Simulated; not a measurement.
# TiB2Mo: further runs on a relaxed guess

Aim: for this structure of TiB2Mo, see whether it has a gap, which orbitals make up the states near it and how charge is shared.

Program: an electronic-structure code. Level of theory: DFT PBE, scalar-relativistic, plane waves, PAW. These are calculated values, not measurements.

1 further run of the same task is left out (set aside as unsound or not needed). Runs told in other sessions of the task aren't counted.

## (1) The system as given

The structure is tetragonal, space group I4/mmm (No. 139). Conventional cell: a = 4.433 Å, b = 4.433 Å, c = 5.258 Å, α = 90.00°, β = 90.00°, γ = 90.00°. Ti (site symmetry 4/mmm) is surrounded by 4 B at 2.22 Å. B (site symmetry mmm) is surrounded by 2 Ti at 2.22 Å and 2 Mo at 2.22 Å. Mo (site symmetry 4/mmm) has 4 B at 2.22 Å in its first shell of neighbours.

Structure file:

```
CELL_PARAMETERS angstrom
-2.21660 2.21660 2.62910
2.21660 -2.21660 2.62910
2.21660 2.21660 -2.62910
ATOMIC_POSITIONS crystal
Ti 0.00000 0.00000 0.00000
B 0.50000 0.00000 0.50000
B 0.00000 0.50000 0.50000
Mo 0.50000 0.50000 0.00000
```

The cell was relaxed beforehand at this level, from a generated guess; it needn't be the stable form of this composition. At a tolerance of 0.05 Å it has space group I4/mmm (No. 139); it has 12.92 Å³/atom, an uncorrected energy of +0.64 eV/atom over the elements.

## (2) Bands, states and charges

Contents of input.yaml:

```yaml
crystal:
  lattice:
    - [-2.2165985356, 2.2165985356, 2.629098839]
    - [2.2165985356, -2.2165985356, 2.629098839]
    - [2.2165985356, 2.2165985356, -2.629098839]
  atoms:
    - { symbol: Ti, position: [0.0, 0.0, 0.0] }
    - { symbol: B, position: [0.5, 0.0, 0.5] }
    - { symbol: B, position: [0.0, 0.5, 0.5] }
    - { symbol: Mo, position: [0.5, 0.5, 0.0] }
basis:
  ecutwfc: 420
kpoints:
  mp_grid: { grid: [14, 14, 14] }
  band_path:
    path:
      - [[0.0, 0.0, 0.0], [0.0, 0.0, 0.5], [0.25, 0.25, 0.25], [0.0, 0.5, 0.0], [0.0, 0.0, 0.0], [0.5, 0.5, -0.5], [0.42770525, 0.57229475, -0.42770525]]
      - [[-0.42770525, 0.42770525, 0.42770525], [0.0, 0.0, 0.0]]
      - [[0.0, 0.0, 0.5], [-0.35541051, 0.35541051, 0.5]]
      - [[0.5, 0.5, -0.35541051], [0.5, 0.5, -0.5]]
    npoints: 14
hamiltonian:
  xc: pbe
scf:
  occupations: { method: gaussian, width: 0.1 }
  n_extra_bands: 10
output:
  forces: true
  stress: true
  eigenvalues: true
  populations: true
  dos: { projected: true, de: 0.02, nscf_kmesh: { grid: [17, 17, 17] } }
  bader: true
  write_density: true
  write_potential: true
  elf: true
  volumetric_format: npy
checkpoint:
  read: start.run
  write: ck
  compress: false
  write_wavefunctions: false
  write_every: 100000
```

Started as:

```sh
$ dft run input.yaml --threads 1 --pin off --max-ram 2560MiB --backend cpu --events-out ev --progress --plain --runs-dir out
```

What it wrote, cut to the lines that bear on the results:

```text
Warning: checkpoint.read: spin treatment differs: saved collinear, current unpolarized; the saved charge density seeds this run and the saved magnetisation is not carried: this deck is unpolarised; the saved density holds an absolute magnetisation of 2.1e-5 μB; saved orbitals and DFT+U [...]
Warning: RAYON_NUM_THREADS=1 ignored (pool sized by the plan → 1); use --threads N
scf.n_extra_bands = 10 over 16 filled bands (N_el = 32.0): the run solves 26 bands
[...]
Pseudopotentials: kind: paw
Pseudopotential: Ti, paw, valence charge 12, recommended cutoff 420 eV (normal), Ti.paw
Pseudopotential: B, paw, valence charge 3, recommended cutoff 420 eV (normal), B.paw
Pseudopotential: Mo, paw, valence charge 14, recommended cutoff 420 eV (normal), Mo.paw
Functional definition: PBE
[...]
Crystal: 4 atoms, lattice volume = 51.670 Å³
Basis set: ecut = 420 eV, 1033 PW (Γ), exchange–correlation on 60×60×60 points (8 copies of the dense FFT grid, shifted against one another)
Bands: 26, of which v1, the nominal top of the filled ones, is band 16 counted from 1 (15 counted from 0)
Symmetry: 16 space group operations
Space group: I4/mmm (ITA 139), of the structure as read, at distance tolerance 3.7e-5 Å
k-points: 244 of 2744
[...]
SCF iter   1: F=—  HF=-7764.963585 eV  |F-HF|=—  |Δ(HF+E_count)|=         —  Δρ=7.58e-7  dr2=3.69e-10  ethr=2.98e-8  ⟨swp⟩=3.1  Hψ=41200  notcnv=0
[...]
SCF iter   6: F=-7764.963586 eV  HF=-7764.963586 eV  |F-HF|=9.09e-13  |Δ(HF+E_count)|=  9.09e-13  Δρ=4.92e-8  dr2=1.57e-12  ethr=1.00e-12  ⟨swp⟩=3.0  Hψ=19531  notcnv=0
[...]
NSCF: frozen V_eff on 130 k-points
NSCF: frozen V_eff on 405 k-points
SCF converged after 6 iterations
Free energy (F): -7764.963586 eV
[...]
E sigma→0 (E₀):  -7764.955175 eV
Entropy (-TS):   -0.016821 eV (-4.205 meV/atom)
Fermi energy:    12.770283 eV
[...]
--- Forces (eV/Å), atoms counted from 1 ---
  atom   1  Ti    -0.00000000     0.00000000     0.00000000
  atom   2  B      0.00000000     0.00000000    -0.00000000
  atom   3  B      0.00000000     0.00000000     0.00000000
  atom   4  Mo     0.00000000     0.00000000    -0.00000000
[...]
--- Stress (GPa, compression-positive) ---
       -0.020719       0.000000       0.000000
        0.000000      -0.020719       0.000000
        0.000000      -0.000000      -0.008066
  P = ⅓ Tr σ = -0.0165 GPa (-0.165 kbar)
--- Band table (eV; the first three rows and the last of 244) ---
  k-point 0: bands = ["-47.7373", "-43.2826", "-22.0419", "-21.8270", "-21.8270", "-19.6901", "-19.5014", "-19.5014", "3.3408", "7.7081", "10.4602", "10.6335", "10.6335", "10.9101", "12.0827", "13.7496", "13.7496", "14.5094", "14.8620", "14.8620", "16.1553", "16.1553", "16.4803", [...]
--- Löwdin populations: 4 sites ---
  site symbol       q [e]
     0     Ti     11.2774
     1      B      3.5152
     2      B      3.5152
     3     Mo     13.6143
  spilling = 0.002433 (of n_electrons = 32.000000)
--- Bader charges: 4 sites ---
  site symbol  charge [e]  shift [e]
     0     Ti      1.2250     0.0009
     1      B     -0.8000     0.0009
     2      B     -0.8000     0.0009
     3     Mo      0.3749     0.0026
  estimated error of the sums over rays = 9.5e-4 e
```

It took 64 s on 1 thread of Arm Neoverse V2, shared host; peak memory 0.61 GiB.

start.run is the saved state of the run that this one goes on from.

By site:

```
atom  Löwdin electrons  Bader charge (e)  Bader volume (Å³)
 Ti1             11.28             +1.23               10.2
  B2              3.52             -0.80               12.3
  B3              3.52             -0.80               12.3
 Mo4             13.61             +0.37               16.9
```

From bands.tsv, the levels nearest the Fermi level at the path's corners, in eV from the Fermi level:

```
point  band 13  band 14  band 15  band 16  band 17  band 18  band 19  band 20
    Γ    -2.14    -1.86    -0.69     0.98     0.98     1.74     2.09     2.09
    X    -2.90    -2.87    -1.85    -0.97     0.20     2.02     3.17     3.40
    P    -2.80    -1.14    -0.70    -0.70    -0.40     0.99     1.91     1.91
    N    -1.78    -1.57    -1.03    -0.21     0.32     0.54     1.71     1.75
    Γ    -2.14    -1.86    -0.69     0.98     0.98     1.74     2.09     2.09
    M    -1.75    -1.63    -0.69    -0.05    -0.05     2.15     2.74     2.74
    S    -1.88    -1.59    -0.61    -0.18     0.30     1.19     2.68     2.76
   S0    -1.88    -1.59    -0.61    -0.18     0.30     1.19     2.68     2.76
    Γ    -2.14    -1.86    -0.69     0.98     0.98     1.74     2.09     2.09
    X    -2.90    -2.87    -1.85    -0.97     0.20     2.02     3.17     3.40
    R    -1.91    -1.62    -0.67     0.00     0.36     0.79     2.56     2.87
    G    -1.91    -1.62    -0.67     0.00     0.36     0.79     2.56     2.87
    M    -1.75    -1.63    -0.69    -0.05    -0.05     2.15     2.74     2.74
```

Counts of states by energy window (eV from the Fermi level), total and by projection:

| from | to | total | Ti 3d | B 2s | B 2p | Mo 4d |
| --- | --- | --- | --- | --- | --- | --- |
| -8 | -7 | 1.02 | 0.06 | 0.47 | 0.11 | 0.14 |
| -7 | -6 | 1.23 | 0.10 | 0.62 | 0.16 | 0.20 |
| -6 | -5 | 0.89 | 0.09 | 0.37 | 0.16 | 0.20 |
| -5 | -4 | 0.76 | 0.08 | 0.16 | 0.24 | 0.21 |
| -4 | -3 | 1.89 | 0.19 | 0.11 | 0.83 | 0.62 |
| -3 | -2 | 3.26 | 0.34 | 0.11 | 1.19 | 1.48 |
| -2 | -1 | 3.56 | 1.11 | 0.19 | 0.81 | 1.28 |
| -1 | 0 | 2.92 | 0.93 | 0.14 | 0.75 | 1.00 |
| 0 | 1 | 2.51 | 0.47 | 0.08 | 0.65 | 1.21 |
| 1 | 2 | 2.36 | 1.20 | 0.03 | 0.45 | 0.55 |
| 2 | 3 | 3.18 | 1.69 | 0.06 | 0.56 | 0.72 |
| 3 | 4 | 3.87 | 1.65 | 0.14 | 1.00 | 0.89 |
| 4 | 5 | 2.23 | 0.66 | 0.06 | 0.94 | 0.33 |
| 5 | 6 | 1.54 | 0.35 | 0.12 | 0.66 | 0.20 |

Below -8 eV lie 16 or so more states.

The maps below are laid out on this run's own conventional cell (a, b, c = 4.433, 4.433, 5.258 Å).

Density in a lattice plane of the grid's cell (edges 4.43 and 5.26 Å, at 0.000 of the third edge), which holds Ti and B and Mo.

Ten even steps from ' ' (0.14 e/Å³) to '@' (10.23 e/Å³):
```
%%##==..                          ..==##
==--::                              ::--
..                                      
                                        
                                        
                                        
....                                  ..
====::..                          ..::==
**++==::                          ::==++
****++--..                      ..--++**
**++==::                          ::==++
====::..                          ..::==
....                                  ..
                                        
                                        
                                        
..                                      
==--::                              ::--
%%##==..                          ..==##
@@@@**::                          ::**@@
```
Columns run along the first of these edges and rows up along the second, over one cell in 20 and 20 even steps from the bottom left corner. Atoms in the plane (fractional): Ti at (0.00, 0.00), B at (0.50, 0.50), B at (0.50, 0.00), Mo at (0.00, 0.50).

ELF in the same plane.

Ten even steps from '0' (0.00) to '9' (0.78):
```
34763489610169844674
88632378742478732368
76311256655566521136
33212234444444322123
44433333322233333344
65432334444444332345
88532357755677532358
99853378742478733589
67985489720179845897
36996589600069856996
67985489710279845897
99853378742478733589
88532357765577532358
65432334444444332345
44433333322233333344
33212234444444322123
76311256655566521136
88632378742478732368
34764489610169843674
01785589600069855871
```
Columns run along the first of these edges and rows up along the second, over one cell in 20 and 20 even steps from the bottom left corner. Atoms in the plane (fractional): Ti at (0.00, 0.00), B at (0.50, 0.50), B at (0.50, 0.00), Mo at (0.00, 0.50).

Both are smooth fields of the valence electrons: close to the nuclei they are not physical.

Outside the cores ELF peaks at 0.83 beside B, off the lines to its neighbours, 0.7 Å from B.

## (3) Variant: lower_state_search off, dr2_threshold 1.0e-11, accuracy high

Contents of input.yaml:

```yaml
crystal:
  lattice:
    - [-2.2165985356, 2.2165985356, 2.629098839]
    - [2.2165985356, -2.2165985356, 2.629098839]
    - [2.2165985356, 2.2165985356, -2.629098839]
  atoms:
    - { symbol: Ti, position: [0.0, 0.0, 0.0] }
    - { symbol: B, position: [0.5, 0.0, 0.5] }
    - { symbol: B, position: [0.0, 0.5, 0.5] }
    - { symbol: Mo, position: [0.5, 0.5, 0.0] }
basis:
  ecutwfc: 420
kpoints:
  mp_grid: { grid: [14, 14, 14] }
hamiltonian:
  xc: pbe
scf:
  occupations: { method: gaussian, width: 0.1 }
  lower_state_search: "off"
  convergence: { dr2_threshold: 1.0e-11 }
output:
  forces: true
  eigenvalues: true
  stress: true
accuracy: high
```

Started as:

```sh
$ dft run input.yaml --threads 1 --pin off --max-ram 2560MiB --backend cpu --events-out ev --progress --plain --runs-dir out
```

What it wrote, cut to the lines that bear on the results:

```text
Warning: RAYON_NUM_THREADS=1 ignored (pool sized by the plan → 1); use --threads N
[...]
Pseudopotentials: kind: paw
Pseudopotential: Ti, paw, valence charge 12, recommended cutoff 420 eV (normal), Ti.paw
Pseudopotential: B, paw, valence charge 3, recommended cutoff 420 eV (normal), B.paw
Pseudopotential: Mo, paw, valence charge 14, recommended cutoff 420 eV (normal), Mo.paw
Functional definition: PBE
[...]
Crystal: 4 atoms, lattice volume = 51.670 Å³
Basis set: ecut = 420 eV, 1033 PW (Γ), exchange–correlation on 64×64×64 points (8 copies of the dense FFT grid, shifted against one another)
Bands: 20, of which v1, the nominal top of the filled ones, is band 16 counted from 1 (15 counted from 0)
Symmetry: 16 space group operations
Space group: I4/mmm (ITA 139), of the structure as read, at distance tolerance 3.7e-5 Å
k-points: 244 of 2744
[...]
SCF converged after 9 iterations
Free energy (F): -7764.963586 eV
[...]
E sigma→0 (E₀):  -7764.955175 eV
Entropy (-TS):   -0.016821 eV (-4.205 meV/atom)
Fermi energy:    12.770283 eV
[...]
--- Forces (eV/Å), atoms counted from 1 ---
  atom   1  Ti    -0.00000000     0.00000000    -0.00000000
  atom   2  B      0.00000000     0.00000000    -0.00000000
  atom   3  B      0.00000000     0.00000000     0.00000000
  atom   4  Mo     0.00000000     0.00000000     0.00000000
[...]
--- Stress (GPa, compression-positive) ---
       -0.020712       0.000000      -0.000000
        0.000000      -0.020712      -0.000000
       -0.000000      -0.000000      -0.008074
  P = ⅓ Tr σ = -0.0165 GPa (-0.165 kbar)
--- Band table (eV; the first three rows and the last of 244) ---
  k-point 0: bands = ["-47.7373", "-43.2826", "-22.0419", "-21.8270", "-21.8270", "-19.6901", "-19.5014", "-19.5014", "3.3408", "7.7081", "10.4602", "10.6335", "10.6335", "10.9101", "12.0827", "13.7496", "13.7496", "14.5094", "14.8620", "14.8620"]
[...]
```

It took 14 s on 1 thread of Arm Neoverse V2, shared host; peak memory 0.49 GiB.

```
    run     ending  energy change  pressure (GPa)  gap (eV)  force (eV/Å)  cycles  time
 step 2  converged              0             0.0      0.00          0.00       -  64 s
variant  converged   0.0 meV/atom             0.0      0.00          0.00       9  14 s
```

The changed input (search for lower states, convergence setting and accuracy level) leaves the energy the same to the digits printed.

## (4) Summary of results

```
                 quantity                          value
                      gap                   none (metal)
states at the Fermi level           3.25 per eV per cell
            Bader charges  Ti +1.23, B -0.80, Mo +0.37 e
```

What this shows: There is no gap at this level. Of the projected weight within 0.25 eV of the Fermi level, the largest part is Mo 4d (50 %) and Ti 3d (22 %). Bader charges reach 1.2 e, so charge transfer in this metal is strong.
